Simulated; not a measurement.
# Cs: what a guessed cell relaxes into, part 2 of 4

The task: take a trial cell of Cs to zero force and stress, then test the end with a random kick.

DFT PBE, scalar-relativistic, plane waves, PAW. Earlier steps stand in the parts before.

## 4. Full relaxation

The end of the coarse run is made exact in the group found at a tolerance of 0.06 Å and reduced to its primitive cell.

Contents of input.yaml:

```yaml
crystal:
  lattice:
    - [5.0445580121, 0.0, 0.0]
    - [0.0, 5.0445580121, 0.0]
    - [0.0, 0.0, 4.9066942198]
  atoms:
    - { symbol: Cs, position: [0.5, 0.5, 0.0] }
basis:
  ecutwfc: 420
kpoints:
  mp_grid: { grid: [12, 12, 12] }
hamiltonian:
  xc: pbe
scf:
  occupations: { method: gaussian, width: 0.1 }
output:
  forces: true
  stress: true
  eigenvalues: true
relax:
  adjacent_minimum: "off"
  f_tol: 0.01
  max_steps: 80
  cell: { stress_tol: 0.05 }
```

On the command line:

```console
dft run input.yaml --threads 1 --pin off --max-ram 2048MiB --backend cpu --events-out ev --progress --plain --runs-dir out
```

The log of the run (excerpt; [...] marks lines left out):

```text
Warning: RAYON_NUM_THREADS=1 ignored (pool sized by the plan → 1); use --threads N
[...]
Pseudopotentials: kind: paw
Pseudopotential: Cs, paw, valence charge 9, recommended cutoff 420 eV (normal), Cs.paw
Functional definition: PBE
[...]
Crystal: 1 atoms, lattice volume = 124.863 Å³
Basis set: ecut = 420 eV, 2445 PW (Γ), exchange–correlation on 72×72×72 points (8 copies of the dense FFT grid, shifted against one another)
[...]
  k-point 0: bands = ["-22.2298", "-8.9667", "-8.9667", "-8.9653", "0.2488", "3.1743", "3.1770", "6.0159", "6.0259"]
[...]
--- Relaxed structure (3 steps of the walk, 3 accepted, 1 SCFs on fresh bases) ---
  F+E_penalty+E_count = -5670.67446759 eV   max|allowed force component| = 0.000e0 eV/Å   (the final SCF, on the basis selected at the relaxed cell)
  cell:  # Å, volume = 127.9487 Å³
    - [5.043503018164241, 0.0, 0.0]
    - [0.0, 5.043503018164241, 0.0]
    - [0.0, 0.0, 5.030036551863425]
  atoms:
    - { symbol: Cs, position: [0.5, 0.5, 0.0] }
```

Wall time 29 s (1 thread of Intel Xeon 6975P-C (Granite Rapids), shared host); peak memory 0.62 GiB.

Relaxation path:

```csv
step,energy from step 1 (eV/cell),largest force component (eV/Å),pressure (GPa),volume (Å³)
1,0.0000,0.0000,0.05,124.86
2,-0.0002,0.0000,0.04,125.11
3,-0.0015,0.0000,0.00,127.95
4,-0.0015,0.0000,0.00,127.95
```

Step 1 is the start. Step 4 repeats the geometry before it on a plane-wave basis chosen anew for that cell, so its energy need not be comparable with the rows above.

|  | before | after | change |
| --- | --- | --- | --- |
| a (Å) | 5.045 | 5.044 | 0.0 % |
| b (Å) | 5.045 | 5.044 | 0.0 % |
| c (Å) | 4.907 | 5.030 | +2.5 % |
| volume (Å³/atom) | 124.86 | 127.95 | +2.5 % |
| shortest distance (Å) | 4.907 | 5.030 | +2.5 % |
| space group (0.01 Å) | P4/mmm | P4/mmm | same |

Forces and stress were held to the start's 16 operations: a distortion of lower symmetry was not tested.

## 5. Reference for the kick test

Contents of input.yaml:

```yaml
crystal:
  lattice:
    - [0.0, 0.0, 5.0300365519]
    - [10.0870060363, 0.0, 0.0]
    - [0.0, 10.0870060363, 0.0]
  atoms:
    - { symbol: Cs, position: [0.0, 0.25, 0.25] }
    - { symbol: Cs, position: [0.0, 0.25, 0.75] }
    - { symbol: Cs, position: [0.0, 0.75, 0.25] }
    - { symbol: Cs, position: [0.0, 0.75, 0.75] }
basis:
  ecutwfc: 420
kpoints:
  mp_grid: { grid: [4, 2, 2] }
hamiltonian:
  xc: pbe
scf:
  occupations: { method: gaussian, width: 0.2 }
  lower_state_search: "off"
output:
  forces: true
  stress: true
  eigenvalues: true
```

On the command line:

```console
dft run input.yaml --threads 1 --pin off --max-ram 2048MiB --backend cpu --events-out ev --progress --plain --runs-dir out
```

The log of the run (excerpt; [...] marks lines left out):

```text
[...]
SCF converged after 6 iterations
Free energy (F): -22682.759912 eV
[...]
E sigma→0 (E₀):  -22682.724742 eV
Entropy (-TS):   -0.070342 eV (-17.585 meV/atom)
Fermi energy:    1.977033 eV
[...]
--- Forces (eV/Å), atoms counted from 1 ---
  atom   1  Cs     0.00000000     0.00000000    -0.00000000
  atom   2  Cs     0.00000000     0.00000000     0.00000000
  atom   3  Cs     0.00000000     0.00000000     0.00000000
  atom   4  Cs     0.00000000     0.00000000     0.00000000
[...]
--- Stress (GPa, compression-positive) ---
       -0.016157      -0.000000       0.000000
       -0.000000      -0.016157      -0.000000
        0.000000      -0.000000      -0.005030
  P = ⅓ Tr σ = -0.0124 GPa (-0.124 kbar)
--- Band table (eV; the first three rows and the last of 9) ---
[... band rows left out ...]
[...]
```

Wall time 5.7 s (1 thread of Intel Xeon 6975P-C (Granite Rapids), shared host); peak memory 0.62 GiB.

The cell holds 4 atoms, 4 times the relaxed one.

(Part 2 of 4 ends here.)
